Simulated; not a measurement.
# Hf2SnTe6: properties of a relaxed candidate, part 4 of 4

Aim: for this structure of Hf2SnTe6, see whether it has a gap, which orbitals make up the states near it and how charge is shared, tighten the relaxation and test it by its phonons.

DFT PBE, scalar-relativistic, plane waves, PAW. Earlier steps stand in the parts before.

## Step 6: Zone-centre modes

Contents of input.yaml:

```yaml
crystal:
  lattice:
    - [7.1038470024, 2.91e-08, 0.0]
    - [-3.5519235264, 6.1521119542, 0.0]
    - [0.0, 0.0, 6.8691415474]
  atoms:
    - { symbol: Hf, position: [0.6666666667, 0.3333333333, 0.0] }
    - { symbol: Hf, position: [0.3333333333, 0.6666666667, 0.0] }
    - { symbol: Sn, position: [0.0, 0.0, 0.0] }
    - { symbol: Te, position: [0.6460516471, 0.6460516471, 0.2567259811] }
    - { symbol: Te, position: [0.3539483529, 0.0, 0.2567259811] }
    - { symbol: Te, position: [0.0, 0.3539483529, 0.2567259811] }
    - { symbol: Te, position: [0.0, 0.6460516471, 0.7432740189] }
    - { symbol: Te, position: [0.6460516471, 0.0, 0.7432740189] }
    - { symbol: Te, position: [0.3539483529, 0.3539483529, 0.7432740189] }
basis:
  ecutwfc: 420
kpoints:
  mp_grid: { grid: [6, 6, 6] }
hamiltonian:
  xc: pbe
scf:
  occupations: { method: fermi_dirac, width: 0.15 }
output:
  eigenvalues: true
phonons:
  method: dfpt
  eigenvectors: true
```

On the command line:

```bash
$ dft run input.yaml --threads 4 --pin off --max-ram 8192MiB --backend cpu --events-out ev --progress --plain --runs-dir out
```

Standard output:

```text
Warning: RAYON_NUM_THREADS=4 ignored (pool sized by the plan → 4); use --threads N
band count auto-derived: 100 (N_el = 162.0; filled up to band 81; 98 by the electrons, moments and atoms)
Engine: dft, x86_64-unknown-linux-gnu
Pseudopotentials: kind: paw
Pseudopotential: Hf, paw, valence charge 26, recommended cutoff 420 eV (normal), Hf.paw
Pseudopotential: Sn, paw, valence charge 14, recommended cutoff 420 eV (normal), Sn.paw
Pseudopotential: Te, paw, valence charge 16, recommended cutoff 420 eV (normal), Te.paw
Functional definition: PBE
  parameter kappa = 0.804
  parameter beta = 0.06672455060314922
  exchange = pbe_x(kappa = kappa, mu = beta*pi^2/3)
  correlation = pbe_c(beta = beta)
Crystal: 9 atoms, lattice volume = 300.207 Å³
Basis set: ecut = 420 eV, 5885 PW (Γ), exchange–correlation on 96×96×96 points (8 copies of the dense FFT grid, shifted against one another)
Bands: 100, of which v1, the nominal top of the filled ones, is band 81 counted from 1 (80 counted from 0)
Symmetry: 12 space group operations
k-points: 112 of 216 (irreducible under 1 space group operation, time reversal used)
Non-local potential: Hf, projectors of the file, l = 0: 3, l = 1: 2, l = 2: 2, l = 3: 3
Non-local potential: Sn, projectors of the file, l = 0: 2, l = 1: 2, l = 2: 2, l = 3: 2
Non-local potential: Te, projectors of the file, l = 0: 2, l = 1: 2, l = 2: 2, l = 3: 2
PAW form: soft (Blöchl's): semilocal exchange-correlation on the pseudo side does not see the compensation charge
PAW one-centre angular grid: Hf, 590 points (default); XC on 64 Gauss nodes
PAW one-centre angular grid: Sn, 590 points (default); XC on 64 Gauss nodes
PAW one-centre angular grid: Te, 590 points (default); XC on 64 Gauss nodes
Initial density: superposition of atomic densities (neutral atoms: chi_scale 0, normalization atom), corrected by the library's trained network
Initial wavefunctions: pseudopotential atomic-orbital guess
Functional: x = pbe(κ = 0.804, μ = 0.2195149727645171), c = pbe(β = 0.06672455060314922)
SCF iter   1: F=—  HF=-79351.796159 eV  |F-HF|=—  |Δ(HF+E_count)|=         —  Δρ=1.65e-3  dr2=9.62e-3  ethr=1.77e-3  ⟨swp⟩=6.4  Hψ=41340  notcnv=0  defer=83
preconditioner: auto → LDOS  [metal: Δε(μ)=0.015 eV  Ē_g=11.027 eV  σ=0.150 eV  W_gap=0.03  n_scr=70 (ndim 8)  ℏωp=18.7 eV  f_vac=0.072  D(μ)=4.86/eV (n_scr^D=20)  β→1.0]
SCF iter   2: F=—  HF=-79351.797791 eV  |F-HF|=—  |Δ(HF+E_count)|=   1.63e-3  Δρ=5.88e-4  dr2=1.56e-3  ethr=5.94e-6  ⟨swp⟩=2.4  Hψ=20605  notcnv=0  defer=98
SCF iter   3: F=—  HF=-79351.797693 eV  |F-HF|=—  |Δ(HF+E_count)|=   9.79e-5  Δρ=3.60e-4  dr2=6.46e-4  ethr=9.61e-7  ⟨swp⟩=2.0  Hψ=19826  notcnv=0  defer=98
SCF iter   4: F=—  HF=-79351.797535 eV  |F-HF|=—  |Δ(HF+E_count)|=   1.58e-4  Δρ=1.03e-4  dr2=4.28e-5  ethr=3.99e-7  ⟨swp⟩=2.0  Hψ=18423  notcnv=0  defer=98
SCF iter   5: F=—  HF=-79351.797526 eV  |F-HF|=—  |Δ(HF+E_count)|=   9.63e-6  Δρ=2.63e-5  dr2=3.20e-6  ethr=2.64e-8  ⟨swp⟩=2.0  Hψ=19791  notcnv=0  defer=98
SCF iter   6: F=—  HF=-79351.797575 eV  |F-HF|=—  |Δ(HF+E_count)|=   4.94e-5  Δρ=6.24e-6  dr2=3.19e-7  ethr=1.98e-9  ⟨swp⟩=2.0  Hψ=20168  notcnv=0  defer=98
SCF iter   7: F=—  HF=-79351.797575 eV  |F-HF|=—  |Δ(HF+E_count)|=   4.19e-9  Δρ=2.34e-6  dr2=1.09e-8  ethr=1.97e-10  ⟨swp⟩=2.0  Hψ=15212  notcnv=0  defer=98
SCF iter   8: F=—  HF=-79351.797575 eV  |F-HF|=—  |Δ(HF+E_count)|=   8.88e-9  Δρ=5.85e-7  dr2=7.86e-10  ethr=6.73e-12  ⟨swp⟩=2.0  Hψ=19849  notcnv=0  defer=98
SCF iter   9: F=—  HF=-79351.797575 eV  |F-HF|=—  |Δ(HF+E_count)|=  4.66e-10  Δρ=1.81e-7  dr2=1.22e-10  ethr=1.00e-12  ⟨swp⟩=2.0  Hψ=19838  notcnv=0  defer=98
SCF iter  10: F=-79351.797575 eV  HF=-79351.797575 eV  |F-HF|=1.46e-11  |Δ(HF+E_count)|=  2.91e-11  Δρ=4.61e-8  dr2=2.98e-12  ethr=1.00e-12  ⟨swp⟩=12.4  Hψ=59093  notcnv=0
SCF 1 converged in 10 iterations: F = -79351.797575 eV  dr2 = 2.98e-12
DFPT response loops at Γ: preconditioner auto → Kerker (q_TF=auto, 2.462 Å⁻¹) (partly filled bands, converged f_vac=0.072); β = 1.00, the filter's whole step (`scf.mixing.beta` (0.50) is not read by the response loops under this deck's `scf.mixing.preconditioner`; to damp them name `kerker` or `kerker_dos`, under which they read `scf.mixing.beta`, and type it under 1.00, their step now; both keys bind the ground state too); Broyden in place of MSR1
the run's response loops start from zero, take more passes and end by a threshold: the memory limit or budget leaves too little room for the subspace of the ground state's own states beside the solves, or none could be made (phonons.method)
SCF converged after 10 iterations
Free energy (F): -79351.797575 eV
Harris-Foulkes:  -79351.797575 eV  (|F-HF|=1.46e-11)
Internal energy: -79351.441201 eV  (E = F + TS)
E sigma→0 (E₀):  -79351.619388 eV
Entropy (-TS):   -0.356374 eV (-39.597 meV/atom)
Fermi energy:    8.939331 eV
--- Per-component energies (eV) ---
  E_band       = -2117.652420
  E_kinetic    = 2106.459176
  E_local      = -25198.831572  (includes V_loc(G=0)·N_el)
  E_nonlocal   = -4381.973921
  E_hartree    = 13194.303553
  E_xc         = -1724.389950
  E_vxc        = -1247.812554  (∫ρ·V_xc dr)
  E_paw        = -45963.473775  (= ΣΔE_a)
  E_vpaw       = 215.900672  (= ΣTr[D̂ρ^β])
  E_aug_tail   = -0.001198  (compensation charges beyond the density's cutoff)
  E_ewald      = -17383.533514
  E_smearing   = -0.356374  (= −TS)
  E_closure    = -0.000000  (closes the sum)
  Σ components = -79351.797575   (vs F -79351.797575, Δ=0.00e0)
--- Band table (eV; the first three rows and the last of 112) ---
  k-point 0: bands = ["-53.6354", "-53.6348", "-27.2137", "-27.2137", "-27.2125", "-27.2125", "-27.2124", "-27.2121", "-27.1946", "-27.1946", "-27.1945", "-27.1944", "-27.1944", "-27.1942", "-27.1791", "-27.1784", "-27.1784", "-27.1778", "-27.1778", "-27.1775", "-27.1466", "-27.1456", "-27.1456", "-27.1439", "-27.1439", "-27.1437", "-27.1290", "-27.1279", "-27.1279", "-27.1275", "-27.1262", "-27.1262", "-22.2837", "-22.2837", "-22.2591", "-22.2591", "-22.2311", "-22.2183", "-12.3739", "-12.3739", "-12.3494", "-12.3494", "-12.3324", "-3.6263", "-3.6215", "-3.6181", "-3.6122", "-3.5995", "-3.5957", "-3.5957", "-3.5957", "-3.5957", "-3.5944", "-3.5944", "-3.5908", "-3.5908", "-3.5878", "-2.7929", "-1.4270", "-1.2232", "-1.2232", "-1.1605", "-1.1605", "2.1619", "4.7022", "4.8045", "5.4178", "5.4178", "6.2534", "6.2534", "6.5626", "6.7827", "6.7827", "6.8028", "6.8638", "6.8638", "7.9412", "7.9412", "8.6220", "9.2236", "9.2945", "9.2945", "10.6037", "10.7641", "10.8235", "10.8235", "11.2334", "11.2334", "12.2566", "12.3002", "12.3002", "13.0435", "13.0516", "13.0516", "13.2781", "13.7387", "13.7387", "15.4800", "15.7447", "15.7447"]
  k-point 1: bands = ["-53.6354", "-53.6348", "-27.2136", "-27.2136", "-27.2128", "-27.2126", "-27.2126", "-27.2117", "-27.1946", "-27.1946", "-27.1945", "-27.1944", "-27.1944", "-27.1942", "-27.1790", "-27.1787", "-27.1787", "-27.1776", "-27.1776", "-27.1776", "-27.1470", "-27.1457", "-27.1457", "-27.1438", "-27.1438", "-27.1433", "-27.1289", "-27.1279", "-27.1279", "-27.1276", "-27.1262", "-27.1262", "-22.2837", "-22.2837", "-22.2591", "-22.2591", "-22.2312", "-22.2183", "-12.3739", "-12.3739", "-12.3494", "-12.3494", "-12.3324", "-3.6263", "-3.6215", "-3.6180", "-3.6122", "-3.5997", "-3.5957", "-3.5957", "-3.5957", "-3.5957", "-3.5943", "-3.5943", "-3.5908", "-3.5908", "-3.5878", "-2.7457", "-1.5202", "-1.2474", "-1.2474", "-1.1332", "-1.1332", "2.2204", "4.7602", "4.9749", "5.3226", "5.3226", "6.0914", "6.0914", "6.4393", "6.6653", "6.8834", "6.8834", "7.0597", "7.0597", "8.0683", "8.0683", "8.6086", "8.8160", "9.2502", "9.2502", "10.6444", "10.7795", "10.7795", "11.0738", "11.2184", "11.2184", "12.2280", "12.2280", "12.2701", "13.1750", "13.1750", "13.3218", "13.6457", "13.6538", "13.6538", "15.3751", "15.4988", "15.4988"]
  k-point 2: bands = ["-53.6354", "-53.6348", "-27.2135", "-27.2135", "-27.2131", "-27.2127", "-27.2127", "-27.2114", "-27.1947", "-27.1947", "-27.1946", "-27.1943", "-27.1943", "-27.1942", "-27.1790", "-27.1790", "-27.1789", "-27.1776", "-27.1773", "-27.1773", "-27.1476", "-27.1458", "-27.1458", "-27.1436", "-27.1436", "-27.1427", "-27.1288", "-27.1279", "-27.1279", "-27.1277", "-27.1261", "-27.1261", "-22.2837", "-22.2837", "-22.2591", "-22.2591", "-22.2312", "-22.2183", "-12.3739", "-12.3739", "-12.3494", "-12.3494", "-12.3324", "-3.6264", "-3.6215", "-3.6180", "-3.6122", "-3.6000", "-3.5957", "-3.5957", "-3.5957", "-3.5957", "-3.5942", "-3.5942", "-3.5908", "-3.5908", "-3.5878", "-2.6282", "-1.7240", "-1.2758", "-1.2758", "-1.0987", "-1.0987", "2.3300", "4.8997", "5.1620", "5.1620", "5.4437", "5.8998", "5.8998", "6.2199", "6.3801", "7.0847", "7.0847", "7.2512", "7.2512", "7.6920", "8.4135", "8.4135", "9.0077", "9.1617", "9.1617", "10.7034", "10.7034", "10.7092", "11.1182", "11.1182", "11.5326", "12.0098", "12.0098", "12.2552", "13.4353", "13.4353", "13.7241", "13.7241", "14.0954", "14.3987", "14.8504", "14.8504", "15.0901"]
  k-point 111: bands = ["-53.6352", "-53.6350", "-27.2135", "-27.2135", "-27.2131", "-27.2130", "-27.2123", "-27.2117", "-27.1949", "-27.1948", "-27.1945", "-27.1945", "-27.1941", "-27.1939", "-27.1793", "-27.1790", "-27.1787", "-27.1773", "-27.1773", "-27.1773", "-27.1466", "-27.1465", "-27.1454", "-27.1442", "-27.1437", "-27.1429", "-27.1284", "-27.1282", "-27.1281", "-27.1271", "-27.1265", "-27.1261", "-22.2860", "-22.2777", "-22.2651", "-22.2569", "-22.2268", "-22.2226", "-12.3740", "-12.3739", "-12.3494", "-12.3494", "-12.3324", "-3.6247", "-3.6231", "-3.6160", "-3.6141", "-3.5999", "-3.5992", "-3.5976", "-3.5951", "-3.5945", "-3.5942", "-3.5935", "-3.5905", "-3.5899", "-3.5874", "-1.8965", "-1.8659", "-1.5544", "-1.5090", "-1.4078", "-1.2071", "2.3907", "5.0585", "5.0633", "5.4904", "5.5749", "6.0442", "6.4614", "6.7724", "6.9825", "7.0779", "7.1705", "7.3933", "7.5303", "7.6548", "7.8774", "7.8803", "7.8980", "8.6117", "8.9300", "10.3781", "10.4236", "10.8183", "10.9386", "11.4864", "11.6643", "12.0223", "12.3945", "12.5600", "12.9384", "13.1206", "13.1334", "13.4189", "14.0868", "14.0886", "14.8408", "14.9323", "15.3330"]
--- Phonons (Γ-DFPT): 6 representative perturbations + reference, on 112 of 216 k-points (Σ response iterations 62) ---
  k mesh reduced under 1 symmetry operation, with k and −k counted as one. Each operation leaves every solved perturbation unchanged. A smaller set is not used because it would not reduce the number of displacements times k-points to solve
  ASR residual: 1.481e-3 → 0.000e0 eV/Å²; symmetrization residual: 1.165e-4 eV/Å²
  ASR residual per site (eV/Å²): 1.48e-3 1.48e-3 3.20e-4 3.04e-4 3.66e-4 3.04e-4 3.04e-4 3.66e-4 3.04e-4
  Γ frequencies (cm⁻¹): 0.00 0.00 0.00 30.75 49.57 49.57 52.26 52.26 52.46 75.78 80.91 80.91 93.97 93.97 95.13 106.80 106.80 107.94 107.94 125.59 128.87 129.83 129.83 129.91 140.02 140.02 156.85
  non-analytic LO–TO correction: not included (Born effective charges unavailable; polar crystals: no LO–TO splitting at Γ)
```

It took 16 min on 4 threads of Intel Xeon 6975P-C (Granite Rapids), shared host; peak memory 7.1 GiB.

The optical modes at Γ, the three translations left out (i: imaginary):

| cm⁻¹ | modes |
| --- | --- |
| 31 | 1 |
| 50 | 2 |
| 52 | 2 |
| 52 | 1 |
| 76 | 1 |
| 81 | 2 |
| 94 | 2 |
| 95 | 1 |
| 107 | 2 |
| 108 | 2 |
| 126 | 1 |
| 129 | 1 |
| 130 | 2 |
| 130 | 1 |
| 140 | 2 |
| 157 | 1 |

Displacements in the lowest optical mode (31 cm⁻¹), eigenvector over the root of the mass, scaled so that the longest move is 1.

| atom | x | y | z |
| --- | --- | --- | --- |
| Hf1 | 0.00 | 0.00 | 0.42 |
| Hf2 | 0.00 | 0.00 | 0.42 |
| Sn3 | 0.00 | 0.00 | -1.00 |
| Te4 | 0.27 | 0.47 | -0.04 |
| Te5 | -0.54 | 0.00 | -0.04 |
| Te6 | 0.27 | -0.47 | -0.04 |
| Te7 | 0.27 | -0.47 | -0.04 |
| Te8 | -0.54 | 0.00 | -0.04 |
| Te9 | 0.27 | 0.47 | -0.04 |

Displacements in the highest mode (157 cm⁻¹), eigenvector over the root of the mass, scaled so that the longest move is 1.

| atom | x | y | z |
| --- | --- | --- | --- |
| Hf1 | 0.00 | 0.00 | -1.00 |
| Hf2 | 0.00 | 0.00 | -1.00 |
| Sn3 | 0.00 | 0.00 | -0.75 |
| Te4 | 0.10 | 0.17 | 0.58 |
| Te5 | -0.19 | 0.00 | 0.58 |
| Te6 | 0.10 | -0.17 | 0.58 |
| Te7 | 0.10 | -0.17 | 0.58 |
| Te8 | -0.19 | 0.00 | 0.58 |
| Te9 | 0.10 | 0.17 | 0.58 |

## Step 7: Outcome

What follows sums up all 4 parts.

```
                 quantity                           value
                      gap                    none (metal)
states at the Fermi level            5.69 per eV per cell
            Bader charges  Hf +1.68, Sn +0.73, Te -0.68 e
       optical modes at Γ                  31 to 157 cm⁻¹
```

**Reading.** Bands cross the Fermi level: a metal at this level of theory. Of the projected weight within 0.25 eV of the Fermi level, the largest part is Te 5p (78 %). Bader charges reach 1.7 e, so charge transfer in this metal is strong. All optical modes at Γ are real, so no distortion that keeps the cell lowers the energy to second order; that says nothing of other wave vectors. Spin-orbit coupling is left out, which matters for the bands of Hf, Te. Layers here are held mostly by dispersion, which this level lacks, so their spacing and the stiffness across them are unreliable there. In a metal such response values depend on mesh and smearing, which were not converged here.
